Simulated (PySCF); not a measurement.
# C5H3F2N: excited states

What do calculations give for the excited states of C5H3F2N (`C=C(F)/C(F)=C/C#N`)?

Computed with PySCF 2.14.0 and routines of our own; the level stands in each step. Atoms count from 0.

## (1) The starting structure

11 atoms, charge 0, multiplicity 1; geometry from: GFN2-xTB.

## (2) Excited states: TDDFT CAM-B3LYP/def2-SVPD

What the job is given:

```
{"job": {"kind": "states", "xc": "CAM-B3LYP", "basis": "def2-SVPD", "tpa": true, "nstates": 6, "nquad": 5, "ntriplets": 0}, "charge": 0, "multiplicity": 1}
C      2.150502     0.193335    -0.599976
C      1.058808     0.352455     0.139045
F      1.110333     1.047227     1.294496
C     -0.267407    -0.162250    -0.163609
F     -0.333620    -0.853658    -1.309834
C     -1.355731     0.012502     0.602560
C     -2.621388    -0.501385     0.276402
N     -3.661139    -0.913673     0.025699
H      2.111001    -0.358890    -1.520202
H      3.090977     0.612994    -0.292617
H     -1.276911     0.574013     1.522072
```

Method: TDDFT CAM-B3LYP/def2-SVPD excited states, vertical, gas phase, two-photon moments by quadratic response.

Launch:

```sh
$ OMP_NUM_THREADS=1 python excited_run.py task.json out
```

This one command runs all jobs of the session in turn.

What it wrote:

```text
coarse grid: 10528 points
cycle   1  E = -446.0034351684  dE =  1.407e+00  |g| = 7.991e-01  |ddm| = 6.302e+00
cycle   2  E = -445.8143888209  dE =  1.890e-01  |g| = 1.276e+00  |ddm| = 2.580e+00
cycle   3  E = -446.1447181225  dE = -3.303e-01  |g| = 1.244e-01  |ddm| = 1.780e+00
cycle   4  E = -446.1463246967  dE = -1.607e-03  |g| = 9.108e-02  |ddm| = 2.335e-01
cycle   5  E = -446.1480483978  dE = -1.724e-03  |g| = 9.264e-03  |ddm| = 1.251e-01
cycle   6  E = -446.1480719939  dE = -2.360e-05  |g| = 1.991e-03  |ddm| = 3.007e-02
cycle   7  E = -446.1480732128  dE = -1.219e-06  |g| = 9.828e-04  |ddm| = 5.120e-03
final grid: 106360 points
cycle   8  E = -446.2204408157  dE = -2.944e-05  |g| = 4.660e-03  |ddm| = 8.296e-02
cycle   9  E = -446.2204390794  dE =  1.736e-06  |g| = 5.899e-03  |ddm| = 1.340e-02
cycle  10  E = -446.2204448353  dE = -5.756e-06  |g| = 3.973e-04  |ddm| = 5.857e-03
cycle  11  E = -446.2204448548  dE = -1.951e-08  |g| = 2.780e-04  |ddm| = 7.995e-04
cycle  12  E = -446.2204448691  dE = -1.426e-08  |g| = 1.034e-04  |ddm| = 4.327e-04
cycle  13  E = -446.2204448715  dE = -2.475e-09  |g| = 1.862e-05  |ddm| = 1.499e-04
cycle  14  E = -446.2204448716  dE = -8.481e-11  |g| = 8.050e-06  |ddm| = 4.606e-05
converged SCF energy = -446.2204448716

Singlet excitations
state   eV       nm        f     d(h-e)  d(exc)  Lambda  PR(NTO)  |dmu|/D   mu/D   delta(TPA)   sigma/GM   main configurations
  1   5.2850   234.6   0.79469   0.025   3.187   0.826   1.170    0.175    4.692        1.11      0.011   H->L 0.97
  2   6.2135   199.5   0.00011   1.845   3.211   0.342   1.025    5.869    1.607        0.13      0.002   H-2->L 0.90
  3   6.5045   190.6   0.00229   0.376   3.247   0.780   1.207    1.066    5.582     1627.34     25.224   H-1->L 0.95
  4   6.8558   180.8   0.00000   0.576   3.106   0.395   1.111    2.168    6.534       13.27      0.228   H->L+1 0.52, H->L+3 0.20
  5   7.3672   168.3   0.00467   0.111   3.379   0.395   1.265    0.496    4.162       49.19      0.978   H->L+1 0.41, H->L+3 0.25, H->L+5 0.17
  6   7.5014   165.3   0.00466   2.299   3.657   0.339   1.056                                            H-3->L 0.83, H-5->L 0.09
```

Wall time 66 s (1 thread of Arm Neoverse N1, shared host); peak memory 0.72 GiB.

Orbitals, density, ELF and potential are computed afterwards from the orbital file.

Frontier orbitals at CAM-B3LYP/def2-SVPD, with the share of their density that lies nearest to each atom:

```tsv
orbital	energy (eV)	lies on
HOMO	-9.16	C0, C5 about 22 % each; N7 15 %; C1, C3 about 12 % each
LUMO	-1.59	C0, C3, C5 about 18 % each; N7 11 %; C1 10 %
```

ELF in a plane through or near 11 of the atoms.

Values, 10 rows by 14 columns:
```
0.00 0.00 0.00 0.00 0.00 0.00 0.00 0.00 0.00 0.00 0.00 0.00 0.00 0.00
0.00 0.00 0.00 0.00 0.00 0.01 0.01 0.00 0.00 0.00 0.00 0.00 0.00 0.00
0.00 0.00 0.00 0.00 0.04 0.49 0.56 0.04 0.73 0.47 0.00 0.00 0.00 0.00
0.00 0.00 0.00 0.22 0.01 0.79 0.82 0.05 1.00 0.85 0.02 0.04 0.00 0.00
0.00 0.00 0.41 0.99 0.72 0.49 0.37 0.25 0.34 0.68 0.61 0.39 0.17 0.00
0.00 0.00 0.26 0.96 0.32 0.72 0.80 0.85 0.65 0.85 0.29 0.70 0.76 0.02
0.00 0.00 0.01 0.10 0.98 0.86 0.17 0.79 0.10 0.45 0.79 0.87 0.89 0.04
0.00 0.00 0.00 0.09 0.99 0.67 0.62 0.75 0.55 0.02 0.33 0.66 0.50 0.00
0.00 0.00 0.00 0.00 0.01 0.00 0.03 0.12 0.02 0.00 0.00 0.00 0.00 0.00
0.00 0.00 0.00 0.00 0.00 0.00 0.00 0.00 0.00 0.00 0.00 0.00 0.00 0.00
```
The map spans 12.6 Å across and 8.6 Å up, centred on the molecule. Atoms in the plane (x, y in Å): C0 (-2.2, -0.3), C1 (-1.1, 0.4), F2 (-1.0, 1.7), C3 (0.3, -0.2), F4 (0.2, -1.6), C5 (1.4, 0.4), C6 (2.7, -0.2), N7 (3.7, -0.7), H8 (-2.2, -1.4), H9 (-3.2, 0.3), H10 (1.4, 1.5).

log10 of the density (e/Å³) in the same plane.

Ten even steps from '0' (-4.0) to '9' (2.1):
```
0000000000000000000000000000
0000000000000000000000000000
0000000001222111100000000000
0000000012344322221100000000
0000000124555433333210000000
0000011235687644554321100000
0000123335687645665433221000
0001234445676555666544332100
0001245666676656876655443200
0001346766787667777766554210
0001345678766797666977664320
0001234667655666556679865320
0000234566655677545567765320
0000123566545797544455554310
0000012455445777533344443210
0000001233324555422222222000
0000000111112333211111110000
0000000000001111100000000000
0000000000000000000000000000
0000000000000000000000000000
```
The map spans 12.6 Å across and 8.6 Å up, centred on the molecule. Atoms in the plane (x, y in Å): C0 (-2.2, -0.3), C1 (-1.1, 0.4), F2 (-1.0, 1.7), C3 (0.3, -0.2), F4 (0.2, -1.6), C5 (1.4, 0.4), C6 (2.7, -0.2), N7 (3.7, -0.7), H8 (-2.2, -1.4), H9 (-3.2, 0.3), H10 (1.4, 1.5).

On the surface of density 0.002 e/bohr³ the electrostatic potential runs from -1.72 V near N7 to 1.54 V near H10.

## (3) Excited states: TDDFT CAM-B3LYP/aug-pcseg-0 in dichloromethane

Settings changed since step 2:

```diff
@@ -1,2 +1,2 @@
-{"job": {"kind": "states", "xc": "CAM-B3LYP", "basis": "def2-SVPD", "tpa": true, "nstates": 6, "nquad": 5, "ntriplets": 0}, "charge": 0, "multiplicity": 1}
+{"job": {"kind": "states", "xc": "CAM-B3LYP", "basis": "aug-pcseg-0", "tpa": true, "nstates": 2, "nquad": 5, "ntriplets": 0, "solvent": "dichloromethane"}, "charge": 0, "multiplicity": 1}
 C      2.150502     0.193335    -0.599976
```

Method: TDDFT CAM-B3LYP/aug-pcseg-0 excited states, vertical, IEF-PCM dichloromethane (non-equilibrium response), two-photon moments by quadratic response.

What it wrote:

```text
coarse grid: 10528 points
cycle   1  E = -445.3428567662  dE =  1.451e+00  |g| = 6.383e-01  |ddm| = 1.480e+01
cycle   2  E = -445.2650114625  dE =  7.785e-02  |g| = 9.561e-01  |ddm| = 1.239e+01
cycle   3  E = -445.4543701998  dE = -1.894e-01  |g| = 9.205e-02  |ddm| = 5.648e+00
cycle   4  E = -445.4553324310  dE = -9.622e-04  |g| = 6.899e-02  |ddm| = 7.517e-01
cycle   5  E = -445.4563393502  dE = -1.007e-03  |g| = 1.069e-02  |ddm| = 4.968e-01
cycle   6  E = -445.4563626541  dE = -2.330e-05  |g| = 2.788e-03  |ddm| = 8.054e-02
cycle   7  E = -445.4563643491  dE = -1.695e-06  |g| = 1.285e-03  |ddm| = 2.202e-02
final grid: 106360 points
cycle   8  E = -445.3817092803  dE = -1.257e-05  |g| = 2.608e-03  |ddm| = 2.227e-01
cycle   9  E = -445.3817095352  dE = -2.549e-07  |g| = 2.761e-03  |ddm| = 5.094e-02
cycle  10  E = -445.3817109672  dE = -1.432e-06  |g| = 4.911e-04  |ddm| = 1.965e-02
cycle  11  E = -445.3817110080  dE = -4.078e-08  |g| = 1.739e-04  |ddm| = 2.597e-03
cycle  12  E = -445.3817110134  dE = -5.407e-09  |g| = 8.376e-05  |ddm| = 1.660e-03
cycle  13  E = -445.3817110151  dE = -1.724e-09  |g| = 1.157e-05  |ddm| = 4.965e-04
cycle  14  E = -445.3817110152  dE = -4.241e-11  |g| = 4.533e-06  |ddm| = 6.456e-05
converged SCF energy = -445.3817110152

Singlet excitations
state   eV       nm        f     d(h-e)  d(exc)  Lambda  PR(NTO)  |dmu|/D   mu/D   delta(TPA)   sigma/GM   main configurations
  1   5.1391   241.3   0.95672   0.512   3.260   0.842   1.126    1.841    7.695      205.06      1.984   H->L 0.98
  2   6.5888   188.2   0.00777   0.306   3.245   0.801   1.182    1.123    6.955     3139.21     49.926   H-1->L 0.96
```

It took 24 s on 1 thread of Arm Neoverse N1, shared host; peak memory 0.59 GiB.

## (4) Excited states: TDDFT B97-2/def2-SVPD

Settings changed since step 3:

```diff
@@ -1,2 +1,2 @@
-{"job": {"kind": "states", "xc": "CAM-B3LYP", "basis": "aug-pcseg-0", "tpa": true, "nstates": 2, "nquad": 5, "ntriplets": 0, "solvent": "dichloromethane"}, "charge": 0, "multiplicity": 1}
+{"job": {"kind": "states", "xc": "B97-2", "basis": "def2-SVPD", "tpa": true, "nstates": 20, "nquad": 5, "ntriplets": 0, "scf": {"aux": "def2-universal-jkfit"}}, "charge": 0, "multiplicity": 1}
 C      2.150502     0.193335    -0.599976
```

With the program's defaults for keys left out, this is: TDDFT B97-2/def2-SVPD excited states, vertical, gas phase, two-photon moments by quadratic response.

What it wrote:

```text
final grid: 106360 points
cycle   1  E = -446.1322021191  dE =  1.236e+00  |g| = 7.333e-01  |ddm| = 5.947e+00
cycle   2  E = -445.7713889317  dE =  3.608e-01  |g| = 1.461e+00  |ddm| = 2.990e+00
cycle   3  E = -446.2356676253  dE = -4.643e-01  |g| = 2.174e-01  |ddm| = 2.355e+00
cycle   4  E = -446.2441504831  dE = -8.483e-03  |g| = 9.857e-02  |ddm| = 3.462e-01
cycle   5  E = -446.2460604543  dE = -1.910e-03  |g| = 2.488e-02  |ddm| = 1.717e-01
cycle   6  E = -446.2462159530  dE = -1.555e-04  |g| = 7.500e-03  |ddm| = 6.569e-02
cycle   7  E = -446.2462274958  dE = -1.154e-05  |g| = 2.150e-03  |ddm| = 1.261e-02
cycle   8  E = -446.2462285705  dE = -1.075e-06  |g| = 4.587e-04  |ddm| = 3.214e-03
cycle   9  E = -446.2462286040  dE = -3.346e-08  |g| = 2.560e-04  |ddm| = 1.053e-03
cycle  10  E = -446.2462286187  dE = -1.474e-08  |g| = 6.340e-05  |ddm| = 4.307e-04
cycle  11  E = -446.2462286199  dE = -1.107e-09  |g| = 1.271e-05  |ddm| = 1.321e-04
cycle  12  E = -446.2462286199  dE = -2.660e-11  |g| = 7.072e-06  |ddm| = 2.850e-05
converged SCF energy = -446.2462286199

Singlet excitations
state   eV       nm        f     d(h-e)  d(exc)  Lambda  PR(NTO)  |dmu|/D   mu/D   delta(TPA)   sigma/GM   main configurations
  1   5.1152   242.4   0.76268   0.024   3.390   0.832   1.166    0.108    4.555        0.64      0.006   H->L 0.97
  2   5.7710   214.8   0.00009   2.383   3.596   0.344   1.007    6.524    2.187        0.18      0.002   H-2->L 0.98
  3   5.9815   207.3   0.00074   0.238   3.562   0.793   1.315    0.586    5.029     1546.05     20.265   H-1->L 0.91
  4   6.6560   186.3   0.00470   3.326   4.245   0.336   1.014    8.551    4.086        9.06      0.147   H-3->L 0.98
  5   6.6774   185.7   0.00000   1.069   3.364   0.440   1.034    3.163    7.537       10.68      0.174   H->L+1 0.84, H->L+3 0.11
  6   7.2585   170.8   0.00339   0.248   3.750   0.447   1.078                                            H->L+3 0.82, H->L+1 0.13
  7   7.3774   168.1   0.03890   1.767   3.173   0.658   1.511                                            H-4->L 0.82
  8   7.4138   167.2   0.00149   0.478   2.980   0.434   1.052                                            H-5->L 0.97
  9   7.6306   162.5   0.00002   0.567   3.354   0.397   1.070                                            H->L+4 0.70, H->L+5 0.21
 10   7.8301   158.3   0.00584   0.650   3.381   0.737   1.647                                            H->L+2 0.75, H-4->L 0.10
 11   7.9546   155.9   0.02163   0.916   4.252   0.407   1.084                                            H->L+5 0.71, H->L+4 0.23
 12   8.3103   149.2   0.00008   1.604   3.448   0.441   1.523                                            H-6->L 0.79, H-1->L+1 0.08
 13   8.3913   147.8   0.00048   1.421   3.754   0.412   2.167                                            H-1->L+1 0.56, H-6->L 0.18, H->L+6 0.13
 14   8.5648   144.8   0.00271   0.321   4.257   0.389   1.722                                            H->L+6 0.67, H-1->L+1 0.25
 15   8.7579   141.6   0.00012   0.430   2.923   0.366   1.058                                            H-7->L 0.97
 16   8.8644   139.9   0.00586   0.302   3.803   0.434   1.347                                            H-1->L+3 0.72, H-1->L+4 0.08
 17   8.9710   138.2   0.00952   0.072   3.706   0.408   1.870                                            H->L+7 0.47, H->L+8 0.18, H-1->L+4 0.16
 18   9.0150   137.5   0.04692   0.549   2.934   0.655   3.217                                            H-2->L+1 0.35, H-1->L+2 0.23, H->L+9 0.21
 19   9.0367   137.2   0.00040   0.738   3.739   0.405   1.744                                            H->L+7 0.46, H->L+8 0.24, H-1->L+4 0.08
 20   9.1674   135.2   0.00303   0.188   3.763   0.406   2.494                                            H->L+8 0.46, H-1->L+4 0.22, H-1->L+5 0.19
```

Run time: 73 s. Hardware: 1 thread of Arm Neoverse N1, shared host; peak memory 0.77 GiB.

[end of part 1 of 2]
